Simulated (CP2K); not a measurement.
**CH2BBrO (SMILES BrC1BO1): GFN1-xTB**

Aim: the energy change on altering one bond length of CH2BBrO at GFN1-xTB, from 2 runs. 

The results are computed with CP2K 2026.2.

## 1. The molecule

CH2BBrO: 6 atoms, total charge 0, spin state singlet. SMILES: `BrC1BO1`. The shape is that of a PBE0-D4/def2-TZVP optimisation.

Bond lengths: Br1–C2 1.916 Å, C2–B3 1.503 Å, C2–O4 1.465 Å, B3–O4 1.336 Å, C2–H5 1.083 Å, B3–H6 1.181 Å. Angles: Br1–C2–B3 121.3°, Br1–C2–O4 115.0°, B3–C2–O4 53.5°, C2–B3–O4 61.8°, C2–O4–B3 64.7°, Br1–C2–H5 110.1°, B3–C2–H5 127.5°, O4–C2–H5 113.7°, C2–B3–H6 159.8°, O4–B3–H6 138.4°.

## 2. The energy at GFN1-xTB

Input file gas.inp:

```
&FORCE_EVAL
    METHOD QS
    &DFT
        &QS
            METHOD XTB
            EPS_DEFAULT 1.0E-10
            &XTB
                GFN_TYPE 1
                CHECK_ATOMIC_CHARGES F
            &END XTB
        &END QS
        &POISSON
            PERIODIC NONE
            POISSON_SOLVER ANALYTIC
        &END POISSON
        &SCF
            SCF_GUESS ATOMIC
            EPS_SCF 1.0E-07
            MAX_SCF 100
            ADDED_MOS 4
            &DIAGONALIZATION
                ALGORITHM STANDARD
            &END DIAGONALIZATION
            &MIXING
                METHOD BROYDEN_MIXING
                ALPHA 0.2
                NBUFFER 8
            &END MIXING
            &SMEAR ON
                METHOD FERMI_DIRAC
                ELECTRONIC_TEMPERATURE [K] 300
            &END SMEAR
        &END SCF
        &PRINT
            &MOMENTS
                PERIODIC F
                REFERENCE COM
                MAX_MOMENT 1
            &END MOMENTS
            &MO ON
                ENERGIES T
                OCCUPATION_NUMBERS T
                NDIGITS 6
                &EACH
                    QS_SCF 0
                &END EACH
                ADD_LAST NUMERIC
            &END MO
            &HIRSHFELD OFF
            &END HIRSHFELD
        &END PRINT
    &END DFT
    ! structure
    &SUBSYS
        &CELL
            ABC 10.8 10.2 10.9
            PERIODIC NONE
        &END CELL
        &COORD
            Br     1.756000     0.575200    -1.157900
            C      0.331600    -0.381000    -0.305500
            B     -0.547600     0.278900     0.720000
            O     -1.006000     0.173000    -0.530100
            H      0.407600    -1.438100    -0.526300
            H     -0.899400     0.728100     1.753700
        &END COORD
        &TOPOLOGY
            &CENTER_COORDINATES
            &END CENTER_COORDINATES
        &END TOPOLOGY
    &END SUBSYS
&END FORCE_EVAL

&GLOBAL
    PROJECT gas
    RUN_TYPE ENERGY
    PRINT_LEVEL MEDIUM
&END GLOBAL
```

Command:

```bash
$ OMP_NUM_THREADS=1 cp2k.psmp -i gas.inp -o gas.out
```

The log of the run:

```text
CP2K| version string:                                       CP2K version 2026.2
[...]
 GLOBAL| Method name                                                        CP2K
[...]
 GLOBAL| Run type                                                         ENERGY
[...]
                             - Atoms:                                          6
[...]
                             - Spherical basis functions:                     25
[...]
 Number of electrons:                                                         22
[...]
     1 NoMix/Diag. 0.20E+00    0.0     1.19394611       -12.9844884293 -1.30E+01
[...]
    52 Broy./Diag. 0.20E+00    0.0     0.00000009       -13.1435236382 -1.11E-08
  *** SCF run converged in    52 steps ***
[...]
  Fermi energy:                                                -0.28826594395019
[...]
 TB_DIPOLE| Moment [Debye]          0.78640257      -0.72869060       2.27939924
 TB_DIPOLE| Derivative [a.u.]       0.00000000       0.00000000       0.00000000
[...]
 ENERGY| Total FORCE_EVAL ( QS ) energy [hartree]            -13.143523638218628
[...]
```

It took 0.38 s on 1 thread of Arm Neoverse V1, shared host.

## 3. The distorted shape, same level

Input file mol.inp:

```
&GLOBAL
  PROJECT mol
  RUN_TYPE ENERGY
  PRINT_LEVEL MEDIUM
&END GLOBAL

&FORCE_EVAL
  METHOD QUICKSTEP
  &DFT
    &QS
      METHOD XTB
      EPS_DEFAULT 1.0E-10
      &XTB
        GFN_TYPE 1
        CHECK_ATOMIC_CHARGES F
      &END XTB
    &END QS
    ! cluster boundary conditions
    &POISSON
      PERIODIC NONE
      POISSON_SOLVER ANALYTIC
    &END POISSON
    &SCF
      SCF_GUESS ATOMIC
      EPS_SCF 1.0E-07
      MAX_SCF 100
      ADDED_MOS 4
      &DIAGONALIZATION
        ALGORITHM STANDARD
      &END DIAGONALIZATION
      &MIXING
        METHOD BROYDEN_MIXING
        ALPHA 0.2
        NBUFFER 8
      &END MIXING
      &SMEAR ON
        METHOD FERMI_DIRAC
        ELECTRONIC_TEMPERATURE [K] 300
      &END SMEAR
    &END SCF
    ! extra output
    &PRINT
      &MOMENTS
        PERIODIC F
        REFERENCE COM
        MAX_MOMENT 1
      &END MOMENTS
      &MO ON
        ENERGIES T
        OCCUPATION_NUMBERS T
        NDIGITS 6
        &EACH
          QS_SCF 0
        &END EACH
        ADD_LAST NUMERIC
      &END MO
      &HIRSHFELD OFF
      &END HIRSHFELD
    &END PRINT
  &END DFT
  ! structure
  &SUBSYS
    ! vacuum box
    &CELL
      ABC 10.8 10.1 10.8
      PERIODIC NONE
    &END CELL
    &COORD
      Br     1.720808     0.620135    -1.054495
      C      0.296408    -0.336065    -0.202095
      B     -0.582792     0.323835     0.823405
      O     -1.041192     0.217935    -0.426695
      H      0.372408    -1.393165    -0.422895
      H     -0.899400     0.728100     1.753700
    &END COORD
    &TOPOLOGY
      &CENTER_COORDINATES
      &END CENTER_COORDINATES
    &END TOPOLOGY
  &END SUBSYS
&END FORCE_EVAL
```

Command:

```bash
$ OMP_NUM_THREADS=1 cp2k.psmp -i mol.inp > mol.out 2>&1
```

The log of the run:

```text
CP2K| version string:                                       CP2K version 2026.2
[...]
 GLOBAL| Method name                                                        CP2K
[...]
 GLOBAL| Run type                                                         ENERGY
[...]
                             - Atoms:                                          6
[...]
                             - Spherical basis functions:                     25
[...]
 Number of electrons:                                                         22
[...]
     1 NoMix/Diag. 0.20E+00    0.0     1.19579399       -12.9804578981 -1.30E+01
[...]
    34 Broy./Diag. 0.20E+00    0.0     0.00000010       -13.1386050544  5.51E-08
  *** SCF run converged in    34 steps ***
[...]
  Fermi energy:                                                -0.28758565786575
[...]
 TB_DIPOLE| Moment [Debye]          0.73843770      -0.69136771       2.37200378
 TB_DIPOLE| Derivative [a.u.]       0.00000000       0.00000000       0.00000000
[...]
 ENERGY| Total FORCE_EVAL ( QS ) energy [hartree]            -13.138605054414295
[...]
```

It took 0.36 s on 1 thread of Arm Neoverse V1, shared host.

## 4. Outcome

Level: GFN1-xTB.

| quantity | value |
| --- | --- |
| first shape: total energy | -13.14352 Eh |
| first shape: dipole moment (from atomic charges alone) | 2.52 D |
| first shape: HOMO energy | -11.39 eV |
| first shape: LUMO energy | -6.95 eV |
| first shape: HOMO–LUMO gap | 4.44 eV |
| first shape: dispersion energy | -4.06 kJ/mol |
| distorted shape: total energy | -13.13861 Eh |
| distorted shape: dipole moment (from atomic charges alone) | 2.58 D |
| distorted shape: HOMO energy | -11.35 eV |
| distorted shape: LUMO energy | -6.93 eV |
| distorted shape: HOMO–LUMO gap | 4.42 eV |
| distorted shape: dispersion energy | -4.08 kJ/mol |
| energy change with the B3–H6 bond shortened from 1.181 to 1.063 Å | 0.134 eV |

**Reading.** With the B3–H6 bond shortened from 1.181 to 1.063 Å the energy rises by 0.13 eV (3.1 kcal/mol). The first shape isn't relaxed at this level, so the change isn't measured from a minimum. The dipole (first shape) comes from point charges on the atoms alone, without atomic dipoles, so it is partial. The dipole (distorted shape) comes from point charges on the atoms alone, without atomic dipoles, so it is partial.
